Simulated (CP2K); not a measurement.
**CaBr (SMILES [Ca][Br]), run twice**

Wanted: energy and gradient of CaBr, PM6.

Program for the calculation: CP2K 2026.2.

1 further run of the same task is left out (set aside as unsound or not needed).

## 1. The structure to begin with

CaBr has 2 atoms, charge 0, and is taken as a doublet. SMILES: `[Ca][Br]`. Geometry: a GFN2-xTB relaxation, a rough one for these elements and not checked as a minimum.

Bond lengths: Ca1–Br2 2.633 Å.

## 2. The input as first written

job.inp reads:

```
&GLOBAL
  PROJECT job
  RUN_TYPE ENERGY_FORCE
  PRINT_LEVEL MEDIUM
&END

&FORCE_EVAL
  METHOD QS
  &DFT
    CHARGE 4
    MULTIPLICITY 2
    UKS T
    &QS
      METHOD PM6
      EPS_DEFAULT 1.0E-10
      &SE
        &COULOMB
          CUTOFF [angstrom] 50
          RC_RANGE [angstrom] 0
        &END
        &EXCHANGE
          CUTOFF [angstrom] 50
          RC_RANGE [angstrom] 0
        &END
      &END
    &END
    &POISSON
      PERIODIC NONE
      POISSON_SOLVER ANALYTIC
    &END
    &SCF
      SCF_GUESS ATOMIC
      EPS_SCF 1.0E-06
      MAX_SCF 90
      ADDED_MOS 8
      &DIAGONALIZATION
        ALGORITHM STANDARD
      &END
      &MIXING
        METHOD DIRECT_P_MIXING
        ALPHA 0.4
      &END
    &END
    &PRINT
      &MOMENTS
        PERIODIC F
        REFERENCE COM
        MAX_MOMENT 1
      &END
      &MO ON
        ENERGIES T
        OCCUPATION_NUMBERS T
        NDIGITS 6
        &EACH
          QS_SCF 0
        &END
        ADD_LAST NUMERIC
      &END
      &HIRSHFELD OFF
      &END
    &END
  &END
  &SUBSYS
    &CELL
      ABC 8 8 10.6
      PERIODIC NONE
    &END
    &COORD
      Ca     4.000000     4.000000     3.983645
      Br     4.000000     4.000000     6.616355
    &END
  &END
  &PRINT
    &FORCES ON
    &END
  &END
&END
```

Launch:

```bash
$ OMP_NUM_THREADS=1 cp2k.psmp job.inp > job.out
```

The program printed:

```text
CP2K| version string:                                       CP2K version 2026.2
[...]
 GLOBAL| Method name                                                        CP2K
[...]
 GLOBAL| Run type                                                   ENERGY_FORCE
[...]
                             - Atoms:                                          2
[...]
                             - Spherical basis functions:                     13
[...]
 Number of electrons:                                                          3
[...]
     1 P_Mix/Diag. 0.40E+00    0.0     0.72115385       -11.6409570132 -1.16E+01
[...]
    13 DIIS/Diag.  0.73E-07    0.0     0.00000008        -6.5275009272 -5.75E-12
  *** SCF run converged in    13 steps ***
  Core-core repulsion energy [eV]:                             60.20896008474341
  Core Hamiltonian energy [eV]:                              -240.95837601091046
  Two-electron integral energy [eV]:                            6.25416514499454
  Electronic energy [eV]:                                    -237.83129343841318
  Total energy [eV]:                                         -177.62233335366977
  Atomic reference energy [eV]:                               245.78211674972610
  Heat of formation [kcal/mol]:                              1571.80206975021747
[...]
 SE_DIPOLE| Moment [Debye]          0.00000000       0.00000000       7.22287565
 SE_DIPOLE| Derivative [a.u.]       0.00000000       0.00000000       0.00000000
 ENERGY| Total FORCE_EVAL ( QS ) energy [hartree]             -6.527500927185448
 FORCES| Atomic forces [hartree/bohr]
 FORCES|   Atom     x               y               z               |f|
 FORCES|      1 -4.11409407E-17  1.36423124E-18 -1.05211815E-01   1.05211815E-01
 FORCES|      2  4.11409407E-17 -1.36423124E-18  1.05211815E-01   1.05211815E-01
 FORCES| Sum     0.00000000E+00  0.00000000E+00  0.00000000E+00
 FORCES| Total atomic force                                       0.00000000E+00
[...]
```

It took 0.95 s on 1 thread of Intel Xeon 6975P-C (Granite Rapids), shared host; peak memory 0.18 GiB.

## 3. Diagnosis

It ran to the end. The result can't be trusted all the same.

What is wrong: the charge typed isn't that of the species meant. To mend it: charge 0 in place of 4.

## 4. Try two

run.inp reads:

```
&GLOBAL
  PROJECT_NAME run
  RUN_TYPE ENERGY_FORCE
  PRINT_LEVEL MEDIUM
&END GLOBAL

&FORCE_EVAL
  METHOD Quickstep
  &DFT
    MULTIPLICITY 2
    UNRESTRICTED_KOHN_SHAM T
    &QS
      METHOD PM6
      EPS_DEFAULT 1.0E-10
      &SE
        &COULOMB
          CUTOFF [angstrom] 50
          RC_RANGE [angstrom] 0
        &END COULOMB
        &EXCHANGE
          CUTOFF [angstrom] 50
          RC_RANGE [angstrom] 0
        &END EXCHANGE
      &END SE
    &END QS
    &POISSON
      PERIODIC NONE
      POISSON_SOLVER ANALYTIC
    &END POISSON
    &SCF
      SCF_GUESS ATOMIC
      EPS_SCF 1.0E-06
      MAX_SCF 80
      ADDED_MOS 8
      EPS_DIIS 0.01
      &DIAGONALIZATION
        ALGORITHM STANDARD
      &END DIAGONALIZATION
      &MIXING
        METHOD DIRECT_P_MIXING
        ALPHA 0.4
      &END MIXING
    &END SCF
    &PRINT
      &MOMENTS
        PERIODIC F
        REFERENCE COM
        MAX_MOMENT 1
      &END MOMENTS
      &MO ON
        ENERGIES T
        OCCUPATION_NUMBERS T
        NDIGITS 6
        &EACH
          QS_SCF 0
        &END EACH
        ADD_LAST NUMERIC
      &END MO
      &HIRSHFELD OFF
      &END HIRSHFELD
    &END PRINT
  &END DFT
  &SUBSYS
    &CELL
      ABC 8 8 10.6
      PERIODIC NONE
    &END CELL
    &COORD
      Ca     4.000000     4.000000     3.983645
      Br     4.000000     4.000000     6.616355
    &END COORD
  &END SUBSYS
  &PRINT
    &FORCES ON
    &END FORCES
  &END PRINT
&END FORCE_EVAL
```

Launch:

```bash
$ OMP_NUM_THREADS=1 cp2k.psmp run.inp > run.out
```

The program printed:

```text
CP2K| version string:                                       CP2K version 2026.2
[...]
 GLOBAL| Method name                                                        CP2K
[...]
 GLOBAL| Run type                                                   ENERGY_FORCE
[...]
                             - Atoms:                                          2
[...]
                             - Spherical basis functions:                     13
[...]
 Number of electrons:                                                          5
[...]
     1 P_Mix/Diag. 0.40E+00    0.0     0.74967306        -8.3680464322 -8.37E+00
[...]
    31 DIIS/Diag.  0.35E-06    0.0     0.00000060        -9.0816206371 -3.35E-11
  *** SCF run converged in    31 steps ***
  Core-core repulsion energy [eV]:                             60.20896008474341
  Core Hamiltonian energy [eV]:                              -389.40470798462530
  Two-electron integral energy [eV]:                          164.14456541047781
  Electronic energy [eV]:                                    -307.33242527938643
  Total energy [eV]:                                         -247.12346519464305
  Atomic reference energy [eV]:                               245.78211674972610
  Heat of formation [kcal/mol]:                               -30.93223242400504
[...]
 SE_DIPOLE| Moment [Debye]         -0.00000000      -0.00000000       4.76087283
 SE_DIPOLE| Derivative [a.u.]       0.00000000       0.00000000       0.00000000
 ENERGY| Total FORCE_EVAL ( QS ) energy [hartree]             -9.081620637060167
 FORCES| Atomic forces [hartree/bohr]
 FORCES|   Atom     x               y               z               |f|
 FORCES|      1 -2.00784923E-17 -1.71783328E-17  7.83850512E-03   7.83850512E-03
 FORCES|      2  2.00784923E-17  1.71783328E-17 -7.83850512E-03   7.83850512E-03
 FORCES| Sum     0.00000000E+00  0.00000000E+00  0.00000000E+00
 FORCES| Total atomic force                                       0.00000000E+00
[...]
```

It took 0.93 s on 1 thread of Intel Xeon 6975P-C (Granite Rapids), shared host; peak memory 0.19 GiB.

## 5. Outcome

Level: PM6.

| quantity | value |
| --- | --- |
| total energy | -9.08162 Eh |
| dipole moment | 4.76 D |
| HOMO energy (highest over α and β) | -6.67 eV |
| LUMO energy (lowest over α and β) | -0.38 eV |
| heat of formation | -30.9 kcal/mol |
| largest force on an atom | 0.403 eV/Å |

The largest force is 0.40 eV/Å: the shape isn't a stationary point for this species at this level.
